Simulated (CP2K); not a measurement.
# PM6 run of BSiH4ClO (SMILES [SiH3]OBCl)

What is the vertical electron affinity of BSiH4ClO at PM6? The job is set up through an ASE script.

The calculation is run with CP2K 2026.2.

3 further runs of the same task are left out: 1 that didn't finish, 2 set aside as unsound or not needed.

## (1) The system as given

BSiH4ClO: 8 atoms, total charge 0, spin state singlet. SMILES: `[SiH3]OBCl`. Geometry: relaxed at GFN2-xTB. This is one conformer, not always the lowest.

Bond lengths: Si1–O2 1.632 Å, O2–B3 1.307 Å, B3–Cl4 1.726 Å, Si1–H5 1.460 Å, Si1–H6 1.460 Å, Si1–H7 1.462 Å, B3–H8 1.175 Å. Angles: Si1–O2–B3 152.9°, O2–B3–Cl4 120.7°, O2–Si1–H5 104.1°, O2–Si1–H6 102.0°, O2–Si1–H7 110.8°, O2–B3–H8 121.0°, Cl4–B3–H8 118.3°, H5–Si1–H6 114.5°, H5–Si1–H7 112.3°, H6–Si1–H7 112.3°.

## (2) Energy and gradient at PM6

File calc.py:

```python
import numpy as np
from ase import Atoms
from ase.calculators.cp2k import CP2K

atoms = Atoms(['Si', 'O', 'B', 'Cl', 'H', 'H', 'H', 'H'],
              positions=[(-0.256640, 1.242930, -0.241690),
                         (-0.354760, -0.320960, 0.214670),
                         (0.137700, -1.522150, 0.363640),
                         (1.743680, -1.885970, -0.153040),
                         (-0.877280, 1.266930, -1.563230),
                         (-1.029000, 1.911710, 0.801160),
                         (1.135380, 1.688070, -0.274110),
                         (-0.499090, -2.380560, 0.852610)])
atoms.set_cell([12.8, 14.3, 12.4])
atoms.center()
cp2k_input = """
&FORCE_EVAL
  METHOD Quickstep
  &DFT
    &QS
      METHOD PM6
      EPS_DEFAULT 1.0E-10
      &SE
        &COULOMB
          CUTOFF [angstrom] 50
          RC_RANGE [angstrom] 0
        &END COULOMB
        &EXCHANGE
          CUTOFF [angstrom] 50
          RC_RANGE [angstrom] 0
        &END EXCHANGE
      &END SE
    &END QS
    &POISSON
      PERIODIC NONE
      POISSON_SOLVER ANALYTIC
    &END POISSON
    &SCF
      SCF_GUESS ATOMIC
      EPS_SCF 1.0E-06
      MAX_SCF 80
      ADDED_MOS 8
      &DIAGONALIZATION
        ALGORITHM STANDARD
      &END DIAGONALIZATION
      &MIXING
        METHOD DIRECT_P_MIXING
        ALPHA 0.4
      &END MIXING
    &END SCF
    &PRINT
      &MOMENTS
        PERIODIC F
        REFERENCE COM
        MAX_MOMENT 1
      &END MOMENTS
      &MO ON
        ENERGIES T
        OCCUPATION_NUMBERS T
        NDIGITS 6
        &EACH
          QS_SCF 0
        &END EACH
        ADD_LAST NUMERIC
      &END MO
      &HIRSHFELD OFF
      &END HIRSHFELD
    &END PRINT
  &END DFT
  &SUBSYS
  &END SUBSYS
&END FORCE_EVAL
"""
cp2k = CP2K(command="cp2k.psmp -s", label="job", inp=cp2k_input, basis_set=None, basis_set_file=None, potential_file=None, pseudo_potential=None, xc=None, cutoff=None, max_scf=None, charge=None, uks=False,
            force_eval_method=None, print_level="LOW", poisson_solver=None, stress_tensor=False)
atoms.calc = cp2k
e = atoms.get_potential_energy()
f = atoms.get_forces()
print(f"energy = {e:.6f} eV")
print("forces (eV/angstrom):")
for s, v in zip(atoms.get_chemical_symbols(), f):
    print(f"{s:2s} {v[0]:10.5f} {v[1]:10.5f} {v[2]:10.5f}")
```

Started as:

```
$ OMP_NUM_THREADS=1 python calc.py
```

What it wrote:

```text
energy = -731.798441 eV
forces (eV/angstrom):
Si   -0.34140    1.30462   -0.23752
O    -0.08452    0.72502   -0.13298
B    -0.56515   -2.11177    0.80092
Cl    1.32636   -0.17594   -0.46132
H    -0.03554    0.18746   -0.07138
H    -0.03859    0.25512   -0.05057
H     0.01308    0.02579   -0.00567
H    -0.27423   -0.21031    0.15853
```

job.out, shortened:

```text
CP2K| version string:                                       CP2K version 2026.2
[...]
 GLOBAL| Method name                                                        CP2K
[...]
 GLOBAL| Run type                                                   ENERGY_FORCE
[...]
 *** WARNING in qs_kind_types.F:2264 :: Information provided in the input ***
 *** file regarding BASIS for KIND <Si> will be ignored!                  ***
 *** WARNING in qs_kind_types.F:2264 :: Information provided in the input ***
 *** file regarding BASIS for KIND <O> will be ignored!                   ***
 *** WARNING in qs_kind_types.F:2264 :: Information provided in the input ***
 *** file regarding BASIS for KIND <B> will be ignored!                   ***
 *** WARNING in qs_kind_types.F:2264 :: Information provided in the input ***
 *** file regarding BASIS for KIND <Cl> will be ignored!                  ***
 *** WARNING in qs_kind_types.F:2264 :: Information provided in the input ***
 *** file regarding BASIS for KIND <H> will be ignored!                   ***
[...]
                             - Atoms:                                          8
[...]
                             - Spherical basis functions:                     30
[...]
 Number of electrons:                                                         24
[...]
     1 P_Mix/Diag. 0.40E+00    0.0     0.76726495       -22.2973067786 -2.23E+01
[...]
    16 DIIS/Diag.  0.20E-06    0.0     0.00000079       -26.8930990355 -4.87E-12
  *** SCF run converged in    16 steps ***
  Core-core repulsion energy [eV]:                           1185.29252528291659
  Core Hamiltonian energy [eV]:                             -1166.85374055440775
  Two-electron integral energy [eV]:                        -1500.47445135298062
  Electronic energy [eV]:                                   -1917.09096623089795
  Total energy [eV]:                                         -731.79844094798148
  Atomic reference energy [eV]:                               726.45139414752009
  Heat of formation [kcal/mol]:                              -123.30583827093928
[...]
 SE_DIPOLE| Moment [Debye]          0.91278780      -0.86658934      -0.14867992
 SE_DIPOLE| Derivative [a.u.]       0.00000000       0.00000000       0.00000000
 ENERGY| Total FORCE_EVAL ( QS ) energy [hartree]            -26.893099035523296
[...]
```

It took 1.3 s on 1 thread of Intel Xeon 6975P-C (Granite Rapids), shared host; peak memory 0.19 GiB.

## (3) The doublet anion

File job.py:

```python
import numpy as np
from ase import Atoms
from ase.calculators.cp2k import CP2K

atoms = Atoms(['Si', 'O', 'B', 'Cl', 'H', 'H', 'H', 'H'],
              positions=[(-0.256640, 1.242930, -0.241690),
                         (-0.354760, -0.320960, 0.214670),
                         (0.137700, -1.522150, 0.363640),
                         (1.743680, -1.885970, -0.153040),
                         (-0.877280, 1.266930, -1.563230),
                         (-1.029000, 1.911710, 0.801160),
                         (1.135380, 1.688070, -0.274110),
                         (-0.499090, -2.380560, 0.852610)])
atoms.set_cell([12.8, 14.3, 12.4])
atoms.center()
cp2k_input = """
&FORCE_EVAL
 METHOD Quickstep
 &DFT
  CHARGE -1
  MULTIPLICITY 2
  SPIN_POLARIZED T
  &QS
   METHOD PM6
   EPS_DEFAULT 1.0E-10
   &SE
    &COULOMB
     CUTOFF [angstrom] 50
     RC_RANGE [angstrom] 0
    &END COULOMB
    &EXCHANGE
     CUTOFF [angstrom] 50
     RC_RANGE [angstrom] 0
    &END EXCHANGE
   &END SE
  &END QS
  ! isolated system
  &POISSON
   PERIODIC NONE
   POISSON_SOLVER ANALYTIC
  &END POISSON
  &SCF
   SCF_GUESS ATOMIC
   EPS_SCF 1.0E-06
   MAX_SCF 50
   &OT ON
    MINIMIZER DIIS
    PRECONDITIONER FULL_SINGLE_INVERSE
   &END OT
   &OUTER_SCF
    EPS_SCF 1.0E-06
    MAX_SCF 8
   &END OUTER_SCF
  &END SCF
  ! extra output
  &PRINT
   &MOMENTS
    PERIODIC F
    REFERENCE COM
    MAX_MOMENT 1
   &END MOMENTS
   &MO_CUBES
    NLUMO 3
    NHOMO -1
    WRITE_CUBE F
   &END MO_CUBES
   &HIRSHFELD OFF
   &END HIRSHFELD
  &END PRINT
 &END DFT
 &SUBSYS
 &END SUBSYS
&END FORCE_EVAL
"""
cp2k = CP2K(command="cp2k.psmp -s", label="job", inp=cp2k_input, basis_set=None, basis_set_file=None, potential_file=None, pseudo_potential=None, xc=None, cutoff=None, max_scf=None, charge=None, uks=False,
            force_eval_method=None, print_level="LOW", poisson_solver=None, stress_tensor=False)
atoms.calc = cp2k
print("E / eV:", round(atoms.get_potential_energy(), 6))
forces = atoms.get_forces()
print(np.array2string(forces, precision=5, suppress_small=True))
print("largest force / (eV/A): %.4f" % np.linalg.norm(forces, axis=1).max())
```

Started as:

```
$ OMP_NUM_THREADS=1 python job.py
```

What it wrote:

```text
E / eV: -732.314212
[[-0.03944  1.67182 -0.40079]
 [ 0.16409 -1.10043  0.2284 ]
 [-1.6393  -0.13356  0.67465]
 [ 1.80791 -0.44678 -0.56989]
 [-0.16283  0.03266 -0.23881]
 [-0.17961  0.15579  0.17916]
 [ 0.21678  0.08232 -0.00141]
 [-0.16761 -0.26182  0.12869]]
largest force / (eV/A): 1.9475
```

job.out, shortened:

```text
CP2K| version string:                                       CP2K version 2026.2
[...]
 GLOBAL| Method name                                                        CP2K
[...]
 GLOBAL| Run type                                                   ENERGY_FORCE
[...]
 *** WARNING in qs_kind_types.F:2264 :: Information provided in the input ***
 *** file regarding BASIS for KIND <Si> will be ignored!                  ***
 *** WARNING in qs_kind_types.F:2264 :: Information provided in the input ***
 *** file regarding BASIS for KIND <O> will be ignored!                   ***
 *** WARNING in qs_kind_types.F:2264 :: Information provided in the input ***
 *** file regarding BASIS for KIND <B> will be ignored!                   ***
 *** WARNING in qs_kind_types.F:2264 :: Information provided in the input ***
 *** file regarding BASIS for KIND <Cl> will be ignored!                  ***
 *** WARNING in qs_kind_types.F:2264 :: Information provided in the input ***
 *** file regarding BASIS for KIND <H> will be ignored!                   ***
[...]
                             - Atoms:                                          8
[...]
                             - Spherical basis functions:                     30
[...]
 Number of electrons:                                                         13
[...]
     1 OT DIIS     0.80E-01    0.0     0.11498145       -23.5562738124 -2.36E+01
[...]
    31 OT DIIS     0.80E-01    0.0     0.00000088       -26.9120532805 -5.29E-10
  *** SCF run converged in    31 steps ***
  Core-core repulsion energy [eV]:                           1185.29252528291659
  Core Hamiltonian energy [eV]:                             -1189.77793477611726
  Two-electron integral energy [eV]:                        -1455.65760537985352
  Electronic energy [eV]:                                   -1917.60673746604402
  Total energy [eV]:                                         -732.31421218312744
  Atomic reference energy [eV]:                               726.45139414752009
  Heat of formation [kcal/mol]:                              -135.19980645169721
[...]
 SE_DIPOLE| Moment [Debye]         -1.88303235       7.26882505      -1.25888694
 SE_DIPOLE| Derivative [a.u.]       0.00000000       0.00000000       0.00000000
[...]
 ENERGY| Total FORCE_EVAL ( QS ) energy [hartree]            -26.912053280637824
[...]
```

Wall time 2.2 s (1 thread of Intel Xeon 6975P-C (Granite Rapids), shared host); peak memory 0.19 GiB.

## (4) Summary of results

At PM6:

| quantity | value |
| --- | --- |
| singlet BSiH4ClO: total energy | -26.89310 Eh |
| singlet BSiH4ClO: dipole moment | 1.27 D |
| singlet BSiH4ClO: HOMO energy | -10.86 eV |
| singlet BSiH4ClO: LUMO energy | -0.34 eV |
| singlet BSiH4ClO: HOMO–LUMO gap | 10.52 eV |
| singlet BSiH4ClO: heat of formation | -123.3 kcal/mol |
| doublet anion: total energy | -26.91205 Eh |
| doublet anion: heat of formation | -135.2 kcal/mol |
| vertical electron affinity (to the doublet anion) | 0.516 eV |

At fixed nuclei the extra electron is bound by 0.52 eV (11.9 kcal/mol). A minimal valence basis can't be trusted even for the sign of an electron affinity.
